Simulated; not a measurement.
# Li2TaBr: from a guess to a relaxed structure

Where does this trial cell of Li2TaBr go when cell and atoms are let free?

Computed with an electronic-structure code (DFT PBE, scalar-relativistic, plane waves, PAW, unless a step's input says otherwise).

### Step 1. The starting structure

The structure is trigonal, space group P-3m1 (No. 164). Conventional cell: a = 3.942 Å, b = 3.942 Å, c = 6.468 Å, α = 90.00°, β = 90.00°, γ = 120.00°. Around Li (site symmetry 3m) lie 3 Br at 2.65 Å and 3 Ta at 2.95 Å. Ta (site symmetry -3m) is surrounded by 6 Li at 2.95 Å and 2 Br at 3.23 Å. Br (site symmetry -3m) has 6 Li at 2.65 Å and 2 Ta at 3.23 Å as nearest neighbours.

Coordinates:

```
Li Ta Br
1.0
     3.94233    0.00000    0.00000
    -1.97117    3.41416    0.00000
     0.00000    0.00000    6.46760
Li Ta Br
2 1 1
Direct
  0.33333 0.66667 0.79016
  0.66667 0.33333 0.20984
  0.00000 0.00000 0.50000
  0.00000 0.00000 0.00000
```

A structure generator made this guess: close-packed metal layers stacked AB|A, with sites between them filled layer by layer (P-3m1, No. 164). The dimensions are guesses.

### Step 2. The guess as it stands, on a coarse mesh

Contents of input.yaml:

```yaml
crystal:
  lattice:
    - [3.94233075, 0.0, 0.0]
    - [-1.97116538, 3.41415858, 0.0]
    - [0.0, 0.0, 6.46760482]
  atoms:
    - { symbol: Li, position: [0.33333333, 0.66666667, 0.79016265] }
    - { symbol: Li, position: [0.66666667, 0.33333333, 0.20983735] }
    - { symbol: Ta, position: [0.0, 0.0, 0.5] }
    - { symbol: Br, position: [0.0, 0.0, 0.0] }
basis:
  ecutwfc: 420
kpoints:
  mp_grid: { grid: [6, 6, 4] }
hamiltonian:
  xc: pbe
scf:
  occupations: { method: gaussian, width: 0.1 }
  lower_state_search: "off"
output:
  forces: true
  stress: true
  eigenvalues: true
```

The run is started by

```sh
> dft run input.yaml --threads 1 --pin off --max-ram 2048MiB --backend cpu --events-out ev --progress --plain --runs-dir out
```

What it wrote, cut to the lines that bear on the results:

```text
[...]
SCF converged after 8 iterations
Free energy (F): -13122.940686 eV
[...]
E sigma→0 (E₀):  -13122.928411 eV
Entropy (-TS):   -0.024550 eV (-6.138 meV/atom)
Fermi energy:    6.541749 eV
[...]
--- Forces (eV/Å), atoms counted from 1 ---
  atom   1  Li     0.00000000     0.00000000     0.12229735
  atom   2  Li    -0.00000000    -0.00000000    -0.12229735
  atom   3  Ta     0.00000000     0.00000000     0.00000000
  atom   4  Br     0.00000000    -0.00000000     0.00000000
[...]
--- Stress (GPa, compression-positive) ---
       -9.841290      -0.000000       0.000000
       -0.000000      -9.841290       0.000000
       -0.000000       0.000000       0.762517
  P = ⅓ Tr σ = -6.3067 GPa (-63.067 kbar)
--- Band table (eV; the first three rows and the last of 24) ---
  k-point 0: bands = ["-62.2241", "-40.0117", "-40.0097", "-28.7876", "-28.5223", "-28.5223", "-10.7236", "0.6267", "2.2445", "2.2445", "2.3047", "6.3572", "6.7966", "6.7966", "7.3568", "7.3568", "8.6132"]
[...]
```

Run time: 3.2 s. Hardware: 1 thread of Arm Neoverse V1, shared host; peak memory 0.34 GiB.

Read-out: pressure -6.3 GPa, largest force 0.12 eV/Å, gap on this mesh none (metal). A guess like this is first relaxed loosely on the coarse mesh.

### Step 3. Spin check on a coarse mesh

Changes to input.yaml since step 2:

```diff
@@ -8,3 +8,3 @@
     - { symbol: Li, position: [0.66666667, 0.33333333, 0.20983735] }
-    - { symbol: Ta, position: [0.0, 0.0, 0.5] }
+    - { symbol: Ta, position: [0.0, 0.0, 0.5], spin: 1.0 }
     - { symbol: Br, position: [0.0, 0.0, 0.0] }
@@ -23 +23,4 @@
   eigenvalues: true
+  populations: true
+magnetization:
+  spin_polarized: true
```

The run is started by

```sh
> dft run input.yaml --threads 1 --pin off --max-ram 2048MiB --backend cpu --events-out ev --progress --plain --runs-dir out
```

What it wrote:

```text
Warning: RAYON_NUM_THREADS=1 ignored (pool sized by the plan → 1); use --threads N
Engine: dft, aarch64-unknown-linux-gnu
Pseudopotentials: kind: paw
Pseudopotential: Li, paw, valence charge 3, recommended cutoff 420 eV (normal), Li.paw
Pseudopotential: Ta, paw, valence charge 13, recommended cutoff 420 eV (normal), Ta.paw
Pseudopotential: Br, paw, valence charge 7, recommended cutoff 420 eV (normal), Br.paw
Functional definition: PBE
  parameter kappa = 0.804
  parameter beta = 0.06672455060314922
  exchange = pbe_x(kappa = kappa, mu = beta*pi^2/3)
  correlation = pbe_c(beta = beta)
Crystal: 4 atoms, lattice volume = 87.052 Å³
Basis set: ecut = 420 eV, 1737 PW (Γ), exchange–correlation on 54×54×90 points (8 copies of the dense FFT grid, shifted against one another)
Bands: 18, of which v1, the nominal top of the filled ones, is band 13 counted from 1 (12 counted from 0)
Symmetry: 12 space group operations
Space group: P-3m1 (ITA 164), of the structure as read, at distance tolerance 4.4e-5 Å
Magnetic group: BNS 164.85 (UNI 1315), of the structure as read, at distance tolerance 4.4e-5 Å
k-points: 24 of 144
Non-local potential: Li, projectors of the file, l = 0: 3, l = 1: 2, l = 2: 1
Non-local potential: Ta, projectors of the file, l = 0: 3, l = 1: 2, l = 2: 2, l = 3: 1
Non-local potential: Br, projectors of the file, l = 0: 2, l = 1: 2, l = 2: 2
PAW form: soft (Blöchl's): semilocal exchange-correlation on the pseudo side does not see the compensation charge
PAW one-centre angular grid: Li, 110 points (default); XC on 64 Gauss nodes
PAW one-centre angular grid: Ta, 590 points (default); XC on 64 Gauss nodes
PAW one-centre angular grid: Br, 110 points (default); XC on 64 Gauss nodes
Initial density: superposition of atomic densities (chi_scale 0.1, normalization cell, long waves kept (reshape's long-wave potential 0.35 eV rms))
Starting moments: Σ|m| = 1 μB on 1 of 4 sites
Initial wavefunctions: pseudopotential atomic-orbital guess
Functional: x = pbe(κ = 0.804, μ = 0.2195149727645171), c = pbe(β = 0.06672455060314922)
SCF iter   1: F=—  HF=-13126.989365 eV  |F-HF|=—  |Δ(HF+E_count)|=         —  Δρ=4.59e-2 (↑3.75e-2 ↓4.59e-2)  dr2=2.67e1  dr2_m=1.40e-1  M=0.647 μB ∫|m|=0.768 μB  β_m=0.30  ethr=3.10e-3  ⟨swp⟩=5.6  Hψ=4139  notcnv=0
preconditioner: auto → Kerker (q_TF=auto, 2.231 Å⁻¹)  [metal: Δε(μ)=0.012 eV  Ē_g=5.177 eV  σ=0.100 eV  W_gap=0.07  n_scr=22 (ndim 8)  ℏωp=14.9 eV  f_vac=0.000  D(μ)=5.02/eV (n_scr^D=42)]
spin=Collinear: Kerker preconditioning applied to the charge; magnetization (m = ρ↑ − ρ↓) channel mixes plain (no charge-response kernel on spin).
SCF iter   2: F=—  HF=-13124.789931 eV  |F-HF|=—  |Δ(HF+E_count)|=    2.20e0  Δρ=2.40e-2 (↑1.96e-2 ↓2.40e-2)  dr2=6.92e0  dr2_m=9.38e-2  M=0.551 μB ∫|m|=0.584 μB  β_m=0.30  ethr=3.10e-3  ⟨swp⟩=2.8  Hψ=1815  notcnv=0  defer=13
SCF iter   3: F=—  HF=-13123.782311 eV  |F-HF|=—  |Δ(HF+E_count)|=    1.01e0  Δρ=1.45e-2 (↑1.27e-2 ↓1.45e-2)  dr2=2.69e0  dr2_m=5.62e-2  M=0.523 μB ∫|m|=0.542 μB  β_m=0.30  ethr=3.10e-3  ⟨swp⟩=2.4  Hψ=1611  notcnv=0  defer=15
SCF iter   4: F=—  HF=-13123.132055 eV  |F-HF|=—  |Δ(HF+E_count)|=   6.50e-1  Δρ=1.17e-2 (↑1.17e-2 ↓8.54e-3)  dr2=5.33e-1  dr2_m=2.21e-2  M=0.721 μB ∫|m|=0.727 μB  β_m=0.30  ethr=3.10e-3  ⟨swp⟩=2.7  Hψ=1786  notcnv=0  defer=14
SCF iter   5: F=—  HF=-13122.987152 eV  |F-HF|=—  |Δ(HF+E_count)|=   1.45e-1  Δρ=4.57e-3 (↑4.48e-3 ↓4.57e-3)  dr2=1.55e-1  dr2_m=1.03e-2  M=0.754 μB ∫|m|=0.761 μB  β_m=1.00  ethr=2.05e-3  ⟨swp⟩=2.6  Hψ=1646  notcnv=0  defer=13
SCF iter   6: F=—  HF=-13122.965266 eV  |F-HF|=—  |Δ(HF+E_count)|=   2.19e-2  Δρ=2.92e-3 (↑2.92e-3 ↓2.52e-3)  dr2=5.12e-2  dr2_m=8.63e-4  M=0.835 μB ∫|m|=0.845 μB  β_m=1.00  ethr=5.98e-4  ⟨swp⟩=2.6  Hψ=1162  notcnv=0  defer=13
SCF iter   7: F=—  HF=-13122.959421 eV  |F-HF|=—  |Δ(HF+E_count)|=   5.84e-3  Δρ=1.26e-3 (↑1.08e-3 ↓1.26e-3)  dr2=7.03e-3  dr2_m=2.58e-4  M=0.890 μB ∫|m|=0.901 μB  β_m=1.00  ethr=1.97e-4  ⟨swp⟩=2.6  Hψ=1666  notcnv=0  defer=12
SCF iter   8: F=—  HF=-13122.960573 eV  |F-HF|=—  |Δ(HF+E_count)|=   1.15e-3  Δρ=1.01e-3 (↑6.78e-4 ↓1.01e-3)  dr2=4.30e-3  dr2_m=1.36e-4  M=0.926 μB ∫|m|=0.939 μB  β_m=1.00  ethr=2.70e-5  ⟨swp⟩=1.1  Hψ=879  notcnv=0  defer=12
SCF iter   9: F=—  HF=-13122.960011 eV  |F-HF|=—  |Δ(HF+E_count)|=   5.61e-4  Δρ=5.60e-4 (↑5.60e-4 ↓4.56e-4)  dr2=1.93e-4  dr2_m=1.35e-4  M=0.955 μB ∫|m|=0.970 μB  β_m=1.00  ethr=1.65e-5  ⟨swp⟩=2.1  Hψ=1058  notcnv=0  defer=12
SCF iter  10: F=—  HF=-13122.960276 eV  |F-HF|=—  |Δ(HF+E_count)|=   2.64e-4  Δρ=4.26e-4 (↑4.26e-4 ↓3.08e-4)  dr2=8.63e-5  dr2_m=8.58e-5  M=0.981 μB ∫|m|=0.996 μB  β_m=1.00  ethr=7.44e-7  ⟨swp⟩=2.3  Hψ=1277  notcnv=0  defer=12
[... 2 lines left out ...]
spin-set hold released at iteration 11 (site moments contracting): the magnetisation degrees of freedom join the quasi-Newton model from the next iteration; the mixer history was flushed
[... 35 lines left out ...]
SCF iter  47: F=—  HF=-13122.961558 eV  |F-HF|=—  |Δ(HF+E_count)|=   4.49e-5  Δρ=2.51e-4 (↑2.51e-4 ↓1.73e-4)  dr2=3.57e-5  dr2_m=2.98e-5  M=1.243 μB ∫|m|=1.259 μB  ethr=1.49e-8  ⟨swp⟩=3.6  Hψ=3857  notcnv=0
Mixer restart at iter 47: flushing history
iteration 47: the SCF's residuals had fallen too slowly under its mixing. It goes on by minimising its free energy, and can end on another state than longer mixing would; under `scf.algorithm: density_mixing` no SCF does so, but by `scf.convergence.dm_fallback`
SCF iter  48: F=—  HF=-13122.969949 eV  |F-HF|=—  |Δ(HF+E_count)|=   8.39e-3  Δρ=8.74e-4 (↑8.74e-4 ↓6.86e-4)  dr2=3.03e-3  dr2_m=1.45e-4  M=1.872 μB ∫|m|=1.886 μB  ethr=1.49e-8  ⟨swp⟩=4.8  Hψ=6817  notcnv=0
SCF iter  49: F=—  HF=-13122.971462 eV  |F-HF|=—  |Δ(HF+E_count)|=   1.51e-3  Δρ=2.99e-4 (↑2.99e-4 ↓2.35e-4)  dr2=4.15e-4  dr2_m=1.84e-5  M=2.112 μB ∫|m|=2.127 μB  ethr=1.49e-8  ⟨swp⟩=4.4  Hψ=4533  notcnv=0
SCF iter  50: F=—  HF=-13122.971407 eV  |F-HF|=—  |Δ(HF+E_count)|=   5.52e-5  Δρ=8.43e-5 (↑8.43e-5 ↓7.37e-5)  dr2=1.58e-5  dr2_m=2.64e-6  M=2.112 μB ∫|m|=2.127 μB  ethr=1.49e-8  ⟨swp⟩=3.4  Hψ=3943  notcnv=0
SCF iter  51: F=—  HF=-13122.971444 eV  |F-HF|=—  |Δ(HF+E_count)|=   3.73e-5  Δρ=2.56e-5 (↑2.37e-5 ↓2.56e-5)  dr2=2.45e-6  dr2_m=1.12e-7  M=2.148 μB ∫|m|=2.163 μB  ethr=1.49e-8  ⟨swp⟩=3.0  Hψ=3621  notcnv=0
SCF iter  52: F=—  HF=-13122.971459 eV  |F-HF|=—  |Δ(HF+E_count)|=   1.46e-5  Δρ=1.22e-5 (↑1.17e-5 ↓1.22e-5)  dr2=3.42e-7  dr2_m=6.98e-8  M=2.185 μB ∫|m|=2.201 μB  ethr=9.43e-9  ⟨swp⟩=2.8  Hψ=3476  notcnv=0
SCF iter  53: F=—  HF=-13122.972390 eV  |F-HF|=—  |Δ(HF+E_count)|=   9.31e-4  Δρ=3.98e-4 (↑3.98e-4 ↓2.83e-4)  dr2=5.02e-4  dr2_m=3.54e-5  M=2.545 μB ∫|m|=2.561 μB  ethr=1.32e-9  ⟨swp⟩=4.6  Hψ=4906  notcnv=0
SCF iter  54: F=—  HF=-13122.972814 eV  |F-HF|=—  |Δ(HF+E_count)|=   4.24e-4  Δρ=6.75e-5 (↑6.53e-5 ↓6.75e-5)  dr2=1.18e-5  dr2_m=1.55e-6  M=2.740 μB ∫|m|=2.755 μB  ethr=1.32e-9  ⟨swp⟩=4.0  Hψ=4501  notcnv=0
SCF iter  55: F=—  HF=-13122.972827 eV  |F-HF|=—  |Δ(HF+E_count)|=   1.29e-5  Δρ=1.35e-5 (↑1.21e-5 ↓1.35e-5)  dr2=5.78e-7  dr2_m=4.58e-8  M=2.722 μB ∫|m|=2.736 μB  ethr=1.32e-9  ⟨swp⟩=2.6  Hψ=3664  notcnv=0
Error: SIGTERM received: cancelled by the caller after 55 completed SCF iterations
```

Run time: 72 s. Hardware: 1 thread of Arm Neoverse V1, shared host.

Time ran out before the run ended; nothing from it is used below.

(Part 1 of 3 ends here.)
